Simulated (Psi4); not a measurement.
# CH7BSi2 (SMILES CB1[SiH2][SiH2]1): HF/3-21G

What is the vertical singlet–triplet gap of CH7BSi2 at HF/3-21G? 

Program for the calculation: Psi4 1.11.

## (1) The system as given

CH7BSi2: 11 atoms, total charge 0, spin state singlet. As SMILES, `CB1[SiH2][SiH2]1`. Geometry: relaxed at PBE0-D4/def2-TZVP.

Bond lengths: C1–B2 1.566 Å, B2–Si3 1.907 Å, B2–Si4 1.907 Å, C1–H5 1.092 Å, C1–H6 1.099 Å, C1–H7 1.092 Å, Si3–H8 1.482 Å, Si3–H9 1.489 Å, Si4–H10 1.489 Å, Si4–H11 1.482 Å. Some angles: C1–B2–Si3 130.2°, C1–B2–Si4 130.2°, Si3–B2–Si4 83.2°, B2–C1–H5 114.1°, B2–C1–H6 106.3°, B2–C1–H7 114.1°, B2–Si3–H8 124.3°, B2–Si3–H9 125.0°, B2–Si4–H10 124.9°, B2–Si4–H11 124.3°. A long bond or contact: Si3–Si4 2.531 Å.

## (2) Energy and gradient at HF/3-21G

ch7bsi2.json reads:

```json
{
  "schema_name": "qcschema_input",
  "schema_version": 1,
  "molecule": {
    "schema_name": "qcschema_molecule",
    "schema_version": 2,
    "symbols": ["C", "B", "Si", "Si", "H", "H", "H", "H", "H", "H", "H"],
    "geometry": [-0.49869872, 3.3892238, 0.18802775, -0.85151059, 0.45920345, -0.03136945, 0.03552685, -2.17053943, 2.26653751, 0.3974094, -1.85741181, -2.49217081, 0.31293865, 4.00962089, 1.98194476, -2.40240882, 4.2123885, 0.096565, 0.56880756, 4.22920707, -1.36627199, -0.90555676, -4.802361, 2.09192682, 1.65710084, -1.84323886, 4.54271263, 2.34137067, -1.25251048, -4.43443132, -0.53139099, -4.48091859, -2.80473151],
    "molecular_charge": 0,
    "molecular_multiplicity": 1,
    "fix_symmetry": "c1"
  },
  "driver": "gradient",
  "model": {
    "method": "hf",
    "basis": "3-21G"
  },
  "keywords": {
    "reference": "rhf",
    "puream": true,
    "e_convergence": 1e-09,
    "d_convergence": 1e-08,
    "scf_type": "pk",
    "scf_properties": ["WIBERG_LOWDIN_INDICES", "MULLIKEN_CHARGES", "DIPOLE"]
  }
}
```

Command:

```
$ psi4 --qcschema ch7bsi2.json -n 1 --memory 2200MB
```

stdout:

```text
[...]
  Running in c1 symmetry.
[...]
  Nuclear repulsion =  181.476428613285663
[...]
  Multiplicity = 1
[...]
  Nalpha       = 23
  Nbeta        = 23
[...]
    Number of basis functions: 58
[...]
   @RHF iter   1:  -640.89134029825618   -6.54556e-01   5.22508e-03 DIIS/ADIIS
[...]
   @RHF iter  11:  -640.96417270401241   -2.71712e-11   9.49114e-09 DIIS
[...]
    Orbital Energies [Eh]
    ---------------------
    Doubly Occupied:
       1A    -68.289408     2A    -68.289389     3A    -11.149068
       4A     -7.571747     5A     -6.104480     6A     -6.104156
       7A     -4.200646     8A     -4.200141     9A     -4.199074
      10A     -4.198950    11A     -4.197578    12A     -4.197378
      13A     -0.955868    14A     -0.804070    15A     -0.671597
      16A     -0.598149    17A     -0.560048    18A     -0.551747
      19A     -0.520482    20A     -0.472425    21A     -0.465730
      22A     -0.365822    23A     -0.298407
[...]
  @RHF Final Energy:  -640.96417270401241
   => Energetics <=
    Nuclear Repulsion Energy =            181.4764286132856625
    One-Electron Energy =               -1246.9484775981409257
    Two-Electron Energy =                 424.5078762808428792
    Total Energy =                       -640.9641727040124124
[...]
 Multipole Moments:
 ------------------------------------------------------------------------------------
     Multipole            Electronic (a.u.)      Nuclear  (a.u.)        Total (a.u.)
 ------------------------------------------------------------------------------------
 L = 1.  Multiply by 2.5417464519 to convert [e a0] to [Debye]
 Dipole X            :         -1.1025463            1.0274886           -0.0750577
 Dipole Y            :         -1.9363910            2.0835424            0.1471514
 Dipole Z            :         -0.2125377            0.2159402            0.0034025
 Magnitude           :                                                    0.1652234
[...]
  Mulliken Charges: (a.u.)
   Center  Symbol    Alpha    Beta     Spin     Total
       1     C     3.46323  3.46323  0.00000 -0.92646
       2     B     2.61801  2.61801  0.00000 -0.23602
       3    SI     6.72418  6.72418  0.00000  0.55164
       4    SI     6.72417  6.72417  0.00000  0.55166
       5     H     0.39755  0.39755  0.00000  0.20491
       6     H     0.39547  0.39547  0.00000  0.20906
       7     H     0.39753  0.39753  0.00000  0.20493
       8     H     0.56405  0.56405  0.00000 -0.12810
       9     H     0.57589  0.57589  0.00000 -0.15178
      10     H     0.57589  0.57589  0.00000 -0.15178
      11     H     0.56403  0.56403  0.00000 -0.12806
[...]
  -Total Gradient:
     Atom            X                  Y                   Z
    ------   -----------------  -----------------  -----------------
       1        0.004275081053    -0.009253755087    -0.000326732465
       2        0.003905531614    -0.007600096187    -0.000241970422
       3       -0.004461843083     0.010311631584    -0.024631108899
       4       -0.008277214401     0.007113495034     0.024791362335
       5        0.000850789905     0.001460232181     0.004392564304
       6       -0.003454952174    -0.000100546318    -0.000268279654
       7        0.001459223594     0.001967356891    -0.003936006475
       8        0.001893085970    -0.001392832896    -0.001215790003
       9        0.000962259279    -0.000532544766     0.001133549859
      10        0.001135724418    -0.000387798251    -0.001008469317
      11        0.001712313826    -0.001585142187     0.001310880745
[...]
```

Wall time 2.2 s (1 thread of Intel Xeon 6975P-C (Granite Rapids), shared host); peak memory 0.2 GiB.

## (3) The triplet: a single-point energy at UHF/3-21G

ch7bsi2.inp reads:

```
memory 2.2 GB

molecule system {
  0 3
  C     -0.263900     1.793500     0.099500
  B     -0.450600     0.243000    -0.016600
  Si     0.018800    -1.148600     1.199400
  Si     0.210300    -0.982900    -1.318800
  H      0.165600     2.121800     1.048800
  H     -1.271300     2.229100     0.051100
  H      0.301000     2.238000    -0.723000
  H     -0.479200    -2.541300     1.107000
  H      0.876900    -0.975400     2.403900
  H      1.239000    -0.662800    -2.346600
  H     -0.281200    -2.371200    -1.484200
  units angstrom
  symmetry c1
}

set reference uhf
set puream true
set e_convergence 1e-09
set d_convergence 1e-08
set scf_type pk
set maxiter 100

energy_value, wavefunction = energy('hf/3-21G', return_wfn=True)
oeprop(wavefunction, 'DIPOLE', 'WIBERG_LOWDIN_INDICES', 'MAYER_INDICES')
print_variables()
```

Command:

```
$ psi4 -n 1 ch7bsi2.inp ch7bsi2.out
```

ch7bsi2.out:

```text
[...]
  Running in c1 symmetry.
[...]
  Nuclear repulsion =  181.476428428229070
[...]
  Multiplicity = 3
[...]
  Nalpha       = 24
  Nbeta        = 22
[...]
    Number of basis functions: 58
[...]
   @UHF iter   1:  -640.76878405942557   -5.31999e-01   5.86577e-03 ADIIS/DIIS
[...]
   @UHF iter  19:  -640.86533198122584   -5.00222e-12   6.23906e-09 DIIS
[...]
   @S^2 Observed:                2.027545120E+00
[...]
    Orbital Energies [Eh]
    ---------------------
    Alpha Occupied:
       1A    -68.312708     2A    -68.312554     3A    -11.122832
       4A     -7.516487     5A     -6.127488     6A     -6.127149
       7A     -4.226186     8A     -4.225672     9A     -4.221083
      10A     -4.220762    11A     -4.220043    12A     -4.219904
      13A     -0.930062    14A     -0.829746    15A     -0.696564
      16A     -0.612881    17A     -0.543175    18A     -0.537558
      19A     -0.526156    20A     -0.479949    21A     -0.459465
      22A     -0.368714    23A     -0.364938    24A     -0.206785
    Alpha Virtual:
      25A      0.033151    26A      0.148568    27A      0.183898
[...]
  @UHF Final Energy:  -640.86533198122584
   => Energetics <=
    Nuclear Repulsion Energy =            181.4764284282290703
    One-Electron Energy =               -1246.6889956726254240
    Two-Electron Energy =                 424.3472352631704325
    Total Energy =                       -640.8653319812258360
  UHF NO Occupations:
  HONO-2 :   22  A 1.9909439
  HONO-1 :   23  A 1.0000000
  HONO-0 :   24  A 1.0000000
  LUNO+0 :   25  A 0.0090561
  LUNO+1 :   26  A 0.0021790
[...]
 Multipole Moments:
 ------------------------------------------------------------------------------------
     Multipole            Electronic (a.u.)      Nuclear  (a.u.)        Total (a.u.)
 ------------------------------------------------------------------------------------
 L = 1.  Multiply by 2.5417464519 to convert [e a0] to [Debye]
 Dipole X            :         -0.7565646            1.0274886            0.2709240
 Dipole Y            :         -2.6085824            2.0835424           -0.5250400
 Dipole Z            :         -0.2321885            0.2159402           -0.0162484
 Magnitude           :                                                    0.5910421
[...]
```

Run time: 2.7 s. Hardware: 1 thread of Intel Xeon 6975P-C (Granite Rapids), shared host; peak memory 0.2 GiB.

## (4) What came out

Level: HF/3-21G.

| quantity | value |
| --- | --- |
| singlet: total energy | -640.96417 Eh |
| singlet: dipole moment | 0.42 D |
| singlet: HOMO energy | -8.12 eV |
| singlet: LUMO energy | 1.84 eV |
| singlet: HOMO–LUMO gap | 9.96 eV |
| singlet: largest force on an atom | 1.393 eV/Å |
| triplet: total energy | -640.86533 Eh |
| triplet: dipole moment | 1.50 D |
| triplet: HOMO energy (highest over α and β) | -5.63 eV |
| triplet: LUMO energy (lowest over α and β) | -0.98 eV |
| triplet: ⟨S²⟩ | 2.028 |
| vertical energy of the triplet above the singlet | 2.690 eV |

What this shows: At this shape the triplet lies 2.69 eV (62 kcal/mol) above the singlet. The largest force (singlet) is 1.39 eV/Å: the shape isn't a stationary point for this species at this level.
